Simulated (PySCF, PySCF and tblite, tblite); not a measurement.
# C₆H₉FO: telling isomers apart by computed NMR, part 3 of 4

PySCF and tblite. Atoms count from 0. Earlier steps stand in the parts before.

## (13) Shieldings, isomer C, conformer 1: PBE0/pcSseg-1 in benzene

What the job is given:

```
{"job": {"xc": "PBE0", "basis": "pcSseg-1", "solvent": "benzene", "kind": "nmr", "pop": false}, "charge": 0, "multiplicity": 1}
F      2.713564     1.284743     0.450078
C      2.046579     0.179194    -0.020320
C      0.614335     0.167750     0.497988
C     -0.108168    -1.156401     0.187959
C     -1.596941    -0.801103     0.054493
C     -1.575401     0.626779    -0.450352
O     -0.657425     0.871564    -1.477991
C     -0.262476     1.209544    -0.177498
H      2.604547    -0.695592     0.330078
H      2.066250     0.233397    -1.113185
H      0.626359     0.368015     1.574122
H      0.256475    -1.540020    -0.765398
H      0.067702    -1.907948     0.954790
H     -2.099624    -0.822932     1.022685
H     -2.115720    -1.474116    -0.626345
H     -2.488174     1.208662    -0.472700
H     -0.098880     2.260495     0.021685
```

The program printed:

```text
coarse grid: 14272 points
cycle   1  E = -408.4418304433  dE =  1.301e+00  |g| = 6.736e-01  |ddm| = 3.649e+00
cycle   2  E = -408.3613069809  dE =  8.052e-02  |g| = 9.791e-01  |ddm| = 1.255e+00
cycle   3  E = -408.5228636275  dE = -1.616e-01  |g| = 9.503e-02  |ddm| = 8.221e-01
cycle   4  E = -408.5242693131  dE = -1.406e-03  |g| = 4.626e-02  |ddm| = 1.011e-01
cycle   5  E = -408.5246747420  dE = -4.054e-04  |g| = 7.465e-03  |ddm| = 3.913e-02
cycle   6  E = -408.5246822187  dE = -7.477e-06  |g| = 3.423e-03  |ddm| = 6.903e-03
cycle   7  E = -408.5246845338  dE = -2.315e-06  |g| = 3.892e-04  |ddm| = 2.676e-03
final grid: 138408 points
cycle   8  E = -408.5902983590  dE = -5.190e-05  |g| = 1.189e-02  |ddm| = 4.440e-02
cycle   9  E = -408.5902652677  dE =  3.309e-05  |g| = 1.807e-02  |ddm| = 2.263e-02
cycle  10  E = -408.5903268501  dE = -6.158e-05  |g| = 1.542e-03  |ddm| = 1.358e-02
cycle  11  E = -408.5903273282  dE = -4.781e-07  |g| = 2.746e-04  |ddm| = 1.390e-03
cycle  12  E = -408.5903273394  dE = -1.124e-08  |g| = 1.308e-04  |ddm| = 3.287e-04
cycle  13  E = -408.5903273420  dE = -2.561e-09  |g| = 2.519e-05  |ddm| = 1.051e-04
cycle  14  E = -408.5903273421  dE = -9.572e-11  |g| = 6.097e-06  |ddm| = 2.347e-05
converged SCF energy = -408.5903273421

GIAO shielding tensors (ppm)
atom      isotropic    diamagn.    paramagn.     s11        s22        s33       span
  0 F      419.624     471.724     -52.100    376.981    416.927    464.963     87.982
  1 C      100.429     242.002    -141.573     57.657     82.091    161.539    103.882
  2 C      141.510     245.201    -103.691    125.232    145.893    153.404     28.172
  3 C      164.675     246.863     -82.187    138.904    172.482    182.640     43.735
  4 C      156.783     246.801     -90.019    137.560    159.732    173.056     35.496
  5 C      131.227     253.238    -122.011     87.210    123.849    182.623     95.414
  6 O      322.389     398.550     -76.161    171.812    391.198    404.157    232.345
  7 C      132.396     248.540    -116.145     85.719    128.411    183.056     97.338
  8 H       26.879      28.280      -1.400     21.411     28.938     30.289      8.878
  9 H       26.851      28.762      -1.911     22.605     28.628     29.319      6.714
 10 H       29.531      30.895      -1.364     25.897     27.356     35.339      9.442
 11 H       30.805      30.692       0.114     26.622     28.555     37.239     10.617
 12 H       30.296      29.873       0.423     24.877     28.163     37.849     12.972
 13 H       30.155      29.661       0.494     25.516     27.286     37.662     12.146
 14 H       29.681      28.669       1.011     25.420     26.845     36.777     11.357
 15 H       28.403      30.553      -2.150     21.780     25.724     37.706     15.926
 16 H       28.341      30.786      -2.444     21.904     26.054     37.065     15.161
```

Run time: 41 s. Hardware: 1 thread of Arm Neoverse N1, shared host; peak memory 0.89 GiB.

Key values: HOMO -7.69 eV, LUMO 1.61 eV; dipole 2.81 D.

## (14) Shieldings, isomer C, conformer 2: PBE0/pcSseg-1 in benzene

What the job is given:

```
{"job": {"xc": "PBE0", "basis": "pcSseg-1", "solvent": "benzene", "kind": "nmr", "pop": false}, "charge": 0, "multiplicity": 1}
F      2.923293    -0.255561    -0.485133
C      1.918293     0.665945    -0.315299
C      0.721220     0.027903     0.376536
C      0.031726    -1.050442    -0.482691
C     -1.452504    -1.023041    -0.087479
C     -1.678572     0.410573     0.343835
O     -1.127937     1.378823    -0.505025
C     -0.387198     1.034029     0.631398
H      1.647671     1.035710    -1.308934
H      2.336286     1.480079     0.286552
H      1.045339    -0.390477     1.334919
H      0.129288    -0.779056    -1.534018
H      0.481047    -2.030341    -0.338420
H     -1.652246    -1.679294     0.761105
H     -2.099054    -1.312168    -0.914513
H     -2.592270     0.686854     0.855342
H     -0.251379     1.812494     1.371917
```

The program printed:

```text
coarse grid: 14272 points
cycle   1  E = -408.4397861844  dE =  1.302e+00  |g| = 6.782e-01  |ddm| = 3.638e+00
cycle   2  E = -408.3556643454  dE =  8.412e-02  |g| = 9.921e-01  |ddm| = 1.281e+00
cycle   3  E = -408.5223358629  dE = -1.667e-01  |g| = 9.307e-02  |ddm| = 8.330e-01
cycle   4  E = -408.5236720574  dE = -1.336e-03  |g| = 4.644e-02  |ddm| = 1.005e-01
cycle   5  E = -408.5240881085  dE = -4.161e-04  |g| = 7.529e-03  |ddm| = 4.007e-02
cycle   6  E = -408.5240958264  dE = -7.718e-06  |g| = 3.459e-03  |ddm| = 7.234e-03
cycle   7  E = -408.5240981457  dE = -2.319e-06  |g| = 3.793e-04  |ddm| = 2.757e-03
final grid: 138408 points
cycle   8  E = -408.5896843820  dE = -4.679e-05  |g| = 1.233e-02  |ddm| = 3.779e-02
cycle   9  E = -408.5896482430  dE =  3.614e-05  |g| = 1.880e-02  |ddm| = 2.333e-02
cycle  10  E = -408.5897148425  dE = -6.660e-05  |g| = 1.593e-03  |ddm| = 1.418e-02
cycle  11  E = -408.5897153591  dE = -5.166e-07  |g| = 2.565e-04  |ddm| = 1.419e-03
cycle  12  E = -408.5897153690  dE = -9.855e-09  |g| = 1.238e-04  |ddm| = 3.092e-04
cycle  13  E = -408.5897153713  dE = -2.284e-09  |g| = 2.568e-05  |ddm| = 1.051e-04
cycle  14  E = -408.5897153714  dE = -9.879e-11  |g| = 6.589e-06  |ddm| = 2.361e-05
converged SCF energy = -408.5897153714

GIAO shielding tensors (ppm)
atom      isotropic    diamagn.    paramagn.     s11        s22        s33       span
  0 F      425.255     471.676     -46.421    389.339    424.515    461.911     72.572
  1 C       96.231     241.439    -145.208     60.494     82.441    145.759     85.265
  2 C      141.408     245.502    -104.095    122.338    141.942    159.942     37.604
  3 C      159.078     245.897     -86.820    138.127    158.794    180.312     42.185
  4 C      156.209     246.666     -90.457    135.841    159.579    173.207     37.366
  5 C      132.950     253.392    -120.442     86.554    125.514    186.781    100.227
  6 O      322.619     398.569     -75.950    169.464    390.111    408.281    238.817
  7 C      132.910     249.152    -116.243     89.360    124.164    185.205     95.845
  8 H       26.987      28.796      -1.810     21.925     29.248     29.788      7.863
  9 H       26.447      28.252      -1.805     21.411     28.132     29.798      8.387
 10 H       29.511      30.919      -1.408     26.449     26.883     35.200      8.752
 11 H       30.334      30.505      -0.171     26.027     28.252     36.724     10.697
 12 H       29.761      29.659       0.102     24.439     28.429     36.415     11.976
 13 H       30.086      29.612       0.475     25.440     27.315     37.505     12.065
 14 H       29.579      28.670       0.909     25.282     26.831     36.624     11.342
 15 H       28.493      30.513      -2.020     21.847     25.711     37.921     16.074
 16 H       28.775      30.925      -2.150     22.151     26.224     37.950     15.799
```

Run time: 39 s. Hardware: 1 thread of Arm Neoverse N1, shared host; peak memory 1 GiB.

This run: HOMO -7.74 eV, LUMO 1.65 eV; dipole 2.38 D.

## (15) Shieldings, isomer C, conformer 3: PBE0/pcSseg-1 in benzene

What the job is given:

```
{"job": {"xc": "PBE0", "basis": "pcSseg-1", "solvent": "benzene", "kind": "nmr", "pop": false}, "charge": 0, "multiplicity": 1}
F      2.587080    -1.252872    -0.089041
C      1.799378    -0.224264    -0.547198
C      0.764545     0.158802     0.508217
C     -0.268715    -0.964359     0.742401
C     -1.519233    -0.605250    -0.082075
C     -1.412170     0.891015    -0.313131
O     -0.489717     1.258479    -1.301712
C     -0.063995     1.343302     0.029642
H      1.317108    -0.568881    -1.465674
H      2.466930     0.614061    -0.769348
H      1.289063     0.407668     1.433547
H      0.139919    -1.935687     0.468405
H     -0.528082    -0.995536     1.801049
H     -2.436364    -0.854617     0.448264
H     -1.523182    -1.121940    -1.042429
H     -2.286863     1.523068    -0.224040
H      0.157298     2.339041     0.393214
```

The program printed:

```text
coarse grid: 14272 points
cycle   1  E = -408.4344013868  dE =  1.286e+00  |g| = 6.752e-01  |ddm| = 3.626e+00
cycle   2  E = -408.3522970082  dE =  8.210e-02  |g| = 9.837e-01  |ddm| = 1.186e+00
cycle   3  E = -408.5157053146  dE = -1.634e-01  |g| = 9.551e-02  |ddm| = 7.521e-01
cycle   4  E = -408.5171291385  dE = -1.424e-03  |g| = 4.666e-02  |ddm| = 1.001e-01
cycle   5  E = -408.5175486024  dE = -4.195e-04  |g| = 7.273e-03  |ddm| = 3.807e-02
cycle   6  E = -408.5175555523  dE = -6.950e-06  |g| = 3.502e-03  |ddm| = 7.206e-03
cycle   7  E = -408.5175578946  dE = -2.342e-06  |g| = 3.587e-04  |ddm| = 2.825e-03
final grid: 138408 points
cycle   8  E = -408.5839177748  dE = -4.937e-05  |g| = 1.167e-02  |ddm| = 3.625e-02
cycle   9  E = -408.5838853517  dE =  3.242e-05  |g| = 1.777e-02  |ddm| = 2.137e-02
cycle  10  E = -408.5839453030  dE = -5.995e-05  |g| = 1.521e-03  |ddm| = 1.294e-02
cycle  11  E = -408.5839457599  dE = -4.569e-07  |g| = 3.033e-04  |ddm| = 1.357e-03
cycle  12  E = -408.5839457749  dE = -1.494e-08  |g| = 1.172e-04  |ddm| = 3.409e-04
cycle  13  E = -408.5839457768  dE = -1.960e-09  |g| = 2.918e-05  |ddm| = 9.249e-05
cycle  14  E = -408.5839457770  dE = -1.304e-10  |g| = 5.723e-06  |ddm| = 2.658e-05
converged SCF energy = -408.5839457770

GIAO shielding tensors (ppm)
atom      isotropic    diamagn.    paramagn.     s11        s22        s33       span
  0 F      428.823     471.638     -42.815    404.040    417.797    464.631     60.591
  1 C      100.642     242.355    -141.713     64.069     81.531    156.325     92.256
  2 C      143.084     245.468    -102.384    127.792    137.481    163.980     36.188
  3 C      150.555     245.051     -94.496    110.447    166.393    174.824     64.378
  4 C      157.057     244.924     -87.867    137.407    151.871    181.894     44.487
  5 C      127.515     252.894    -125.379     85.549    110.777    186.217    100.668
  6 O      283.741     398.209    -114.468     92.295    360.004    398.923    306.627
  7 C      127.239     249.276    -122.038     86.809    111.537    183.369     96.560
  8 H       27.096      28.876      -1.780     21.496     28.611     31.180      9.685
  9 H       26.765      28.429      -1.664     21.852     28.709     29.734      7.882
 10 H       29.378      31.229      -1.851     26.072     26.957     35.105      9.033
 11 H       29.639      29.671      -0.032     24.092     28.704     36.121     12.029
 12 H       29.338      30.053      -0.715     24.082     28.225     35.708     11.626
 13 H       29.905      29.087       0.818     25.175     27.500     37.040     11.865
 14 H       29.819      28.579       1.240     26.249     27.333     35.874      9.625
 15 H       28.374      30.388      -2.014     21.883     25.776     37.464     15.581
 16 H       28.317      30.849      -2.532     21.815     25.769     37.368     15.553
```

Run time: 39 s. Hardware: 1 thread of Arm Neoverse N1, shared host; peak memory 1 GiB.

Key values: HOMO -7.70 eV, LUMO 1.46 eV; dipole 2.51 D.

## (16) Boltzmann average, isomer C: properties at PBE0/pcSseg-1 in benzene

What the job is given:

```
{"job": {"study": "conf", "smiles": "FC[C@@H]1CC[C@@H]2O[C@H]12", "search": {"seed": 4891, "n_embed": 90, "ff_keep": 18, "window": 2.5, "nmax": 6, "temps": [250, 298.15, 350], "t_ref": 298.15, "order": 0.001}, "level": {"nmr": {"xc": "PBE0", "basis": "pcSseg-1", "solvent": "benzene"}}, "kind": "conf"}, "charge": 0, "multiplicity": 1}
F      2.713564     1.284743     0.450078
C      2.046579     0.179194    -0.020320
C      0.614335     0.167750     0.497988
C     -0.108168    -1.156401     0.187959
C     -1.596941    -0.801103     0.054493
C     -1.575401     0.626779    -0.450352
O     -0.657425     0.871564    -1.477991
C     -0.262476     1.209544    -0.177498
H      2.604547    -0.695592     0.330078
H      2.066250     0.233397    -1.113185
H      0.626359     0.368015     1.574122
H      0.256475    -1.540020    -0.765398
H      0.067702    -1.907948     0.954790
H     -2.099624    -0.822932     1.022685
H     -2.115720    -1.474116    -0.626345
H     -2.488174     1.208662    -0.472700
H     -0.098880     2.260495     0.021685
```

The program printed:

```text
conformer  sym    E(xTB)   E(DFT)   G(298.15 K)  weight  dipole/D
    1     C1      0.000    0.000    0.000   0.6472    2.806
    2     C1      0.109    0.383    0.361   0.3519    2.384
    3     C1      1.568    3.898    3.871   0.0009    2.508

mean shielding (ppm) by class
class atoms           250 K   298.15 K      350 K
  0 F  0            421.463    421.614    421.738
  1 C  1              99.06     98.952      98.87
  2 C  2            141.477    141.475    141.476
  3 C  3            162.846    162.692    162.562
  4 C  4            156.596    156.581     156.57
  5 C  5            131.788     131.83    131.859
  6 O  6            322.453    322.433    322.382
  7 C  7            132.562    132.572    132.574
  8 H  8             26.914     26.917      26.92
  9 H  9             26.719     26.709       26.7
 10 H  10            29.524     29.523     29.523
 11 H  11            30.651     30.639     30.628
 12 H  12            30.121     30.107     30.095
 13 H  13            30.132      30.13     30.129
 14 H  14            29.648     29.645     29.643
 15 H  15            28.433     28.435     28.437
 16 H  16            28.483     28.494     28.502
```

The search (ETKDG and KDG, MMFF94s, GFN2-xTB) embedded 90 structures, kept 6 distinct ones after the force field and 4 after xTB; 3 were carried on (window 2.5 kcal/mol at the search's own energies). Energies: PBE0/pcSseg-1 in benzene with D3(BJ).

Conformer by conformer (298 K):

```csv
no.,group,mirror pair,ΔE xTB,ΔE DFT,ΔG,weight (%),μ (D),F0–C1–C2–C3 (°),"A, B, C (GHz)"
1,C1,no,0.00,0.00,0.00,64.7,2.81,-171,"4.18, 1.52, 1.27"
2,C1,no,0.11,0.38,0.36,35.2,2.38,-66,"4.32, 1.48, 1.24"
3,C1,no,1.57,3.90,3.87,0.1,2.51,-67,"3.87, 1.61, 1.34"
```

Energies in kcal/mol. ΔG holds xTB vibrations and rotation, symmetry numbers and mirror pairs.

Weights (%) by temperature:

```csv
no.,250 K,298 K,350 K
1,67.4,64.7,62.6
2,32.6,35.2,37.2
3,0.0,0.1,0.2
```

Other ways of weighting, at the same temperature:

```csv
scheme,1,2,3,mean μ (D)
DFT free energy,65,35,0,2.66
"DFT energy, symmetry counted",66,34,0,2.66
DFT energy alone,66,34,0,2.66
"xTB energy, symmetry counted",53,44,4,2.61
xTB free energy,52,45,4,2.61
lowest conformer only,100,0,0,2.81
equal weights,33,33,33,2.57
conformers found from three starts alone,65,35,0,2.66
```

Shifts against references run at the same level (¹³C TMS 187.3, ¹⁷O H2O 340.1, ¹⁹F CFCl3 172.7, ¹H TMS 31.70 ppm of shielding), by class of atoms, at 298 K:

```csv
atoms,environment,no. 1,no. 2,no. 3,average
C1,sp3 CH2 bonded to F,86.9,91.1,86.7,88.4
C5,epoxide ring carbon,56.1,54.4,59.8,55.5
C7,epoxide ring carbon,54.9,54.4,60.1,54.8
C2,sp3 CH in a ring,45.8,45.9,44.3,45.9
C4,sp3 CH2 in a ring,30.6,31.1,30.3,30.8
C3,sp3 CH2 in a ring,22.7,28.3,36.8,24.6
H9,hydrogen on an sp3 CH2 bonded to F,4.85,5.26,4.94,5.00
H8,hydrogen on an sp3 CH2 bonded to F,4.83,4.72,4.61,4.79
H15,hydrogen on an epoxide ring carbon,3.30,3.21,3.33,3.27
H16,hydrogen on an epoxide ring carbon,3.36,2.93,3.39,3.21
H10,hydrogen on an sp3 CH in a ring,2.17,2.19,2.33,2.18
H14,hydrogen on an sp3 CH2 in a ring,2.02,2.13,1.89,2.06
H12,hydrogen on an sp3 CH2 in a ring,1.41,1.94,2.37,1.60
H13,hydrogen on an sp3 CH2 in a ring,1.55,1.62,1.80,1.57
H11,hydrogen on an sp3 CH2 in a ring,0.90,1.37,2.07,1.07
F0,fluorine on an sp3 carbon,-247.0,-252.6,-256.2,-249.0
O6,ether oxygen,17.7,17.5,56.4,17.7
```

Effective distances for nuclear Overhauser effects, ⟨r⁻⁶⟩^(−1/6) over all pairs of two classes (Å): H11···H12 1.77; H13···H14 1.77; H8···H9 1.80; H11···H14 2.38; H10···H12 2.42; H12···H13 2.42; H10···H16 2.55; H13···H15 2.55.

## (17) Shieldings, isomer A, conformer 1: BLYP/6-31G*

What the job is given:

```
{"job": {"xc": "BLYP", "basis": "6-31G*", "kind": "nmr", "pop": false}, "charge": 0, "multiplicity": 1}
F      2.572635     0.289416    -0.930320
C      2.158834     0.334503     0.376975
C      0.667730     0.107545     0.414175
C     -0.289778     1.158224    -0.125525
C     -1.643898     0.427724    -0.184219
C     -1.330082    -1.074848    -0.316419
C      0.048314    -1.215401     0.299158
O      0.178561    -0.569197     1.543977
H      2.432085     1.320309     0.768577
H      2.686319    -0.453863     0.923299
H     -0.337451     2.036560     0.520578
H      0.044256     1.470506    -1.118511
H     -2.185082     0.599835     0.749086
H     -2.259773     0.786513    -1.010620
H     -2.072403    -1.683815     0.202632
H     -1.291616    -1.386580    -1.363620
H      0.614353    -2.135402     0.179085
```

The program printed:

```text
coarse grid: 14272 points
cycle   1  E = -408.8113869439  dE =  1.040e+00  |g| = 8.864e-01  |ddm| = 3.933e+00
cycle   2  E = -408.4158731403  dE =  3.955e-01  |g| = 1.676e+00  |ddm| = 2.801e+00
cycle   3  E = -408.9596931299  dE = -5.438e-01  |g| = 2.546e-01  |ddm| = 2.058e+00
cycle   4  E = -408.9725737388  dE = -1.288e-02  |g| = 8.314e-02  |ddm| = 3.058e-01
cycle   5  E = -408.9738146761  dE = -1.241e-03  |g| = 2.720e-02  |ddm| = 9.485e-02
cycle   6  E = -408.9739458077  dE = -1.311e-04  |g| = 9.748e-03  |ddm| = 3.033e-02
cycle   7  E = -408.9739653340  dE = -1.953e-05  |g| = 2.169e-03  |ddm| = 1.053e-02
cycle   8  E = -408.9739662831  dE = -9.491e-07  |g| = 4.813e-04  |ddm| = 2.584e-03
final grid: 138408 points
cycle   9  E = -408.9051612300  dE = -3.425e-05  |g| = 1.233e-02  |ddm| = 3.642e-02
cycle  10  E = -408.9050915328  dE =  6.970e-05  |g| = 2.209e-02  |ddm| = 3.221e-02
cycle  11  E = -408.9051949911  dE = -1.035e-04  |g| = 2.582e-03  |ddm| = 2.073e-02
cycle  12  E = -408.9051962647  dE = -1.274e-06  |g| = 5.777e-04  |ddm| = 2.727e-03
cycle  13  E = -408.9051963228  dE = -5.814e-08  |g| = 1.976e-04  |ddm| = 6.943e-04
cycle  14  E = -408.9051963298  dE = -6.990e-09  |g| = 3.581e-05  |ddm| = 2.095e-04
cycle  15  E = -408.9051963300  dE = -2.185e-10  |g| = 1.444e-05  |ddm| = 4.587e-05
converged SCF energy = -408.9051963300

GIAO shielding tensors (ppm)
atom      isotropic    diamagn.    paramagn.     s11        s22        s33       span
  0 F      424.177     471.754     -47.577    391.128    426.242    455.161     64.033
  1 C      103.621     243.872    -140.251     71.733     92.058    147.072     75.339
  2 C      125.427     242.488    -117.061     84.771    116.589    174.922     90.152
  3 C      158.480     249.246     -90.766    137.448    164.192    173.801     36.354
  4 C      164.182     245.539     -81.357    141.030    173.009    178.506     37.476
  5 C      157.963     248.289     -90.327    139.475    161.255    173.158     33.683
  6 C      129.947     249.978    -120.031     92.521    122.266    175.055     82.534
  7 O      287.151     395.458    -108.306    155.683    342.851    362.919    207.236
  8 H       27.231      28.193      -0.963     23.294     27.872     30.526      7.232
  9 H       27.932      28.324      -0.392     23.725     28.555     31.514      7.789
 10 H       30.626      30.424       0.202     26.628     28.953     36.297      9.668
 11 H       30.331      31.317      -0.986     25.684     29.689     35.619      9.935
 12 H       30.581      30.425       0.156     26.397     28.047     37.298     10.900
 13 H       30.840      29.526       1.315     26.282     29.143     37.095     10.813
 14 H       30.398      29.167       1.231     26.538     28.272     36.383      9.845
 15 H       30.721      30.561       0.159     26.698     28.588     36.877     10.179
 16 H       29.143      30.277      -1.134     23.545     27.642     36.241     12.696
```

It took 37 s on 1 thread of Arm Neoverse N1, shared host; peak memory 0.63 GiB.

In short: HOMO -5.59 eV, LUMO 1.59 eV; dipole 0.77 D.

(Continued in part 4 of 4.)
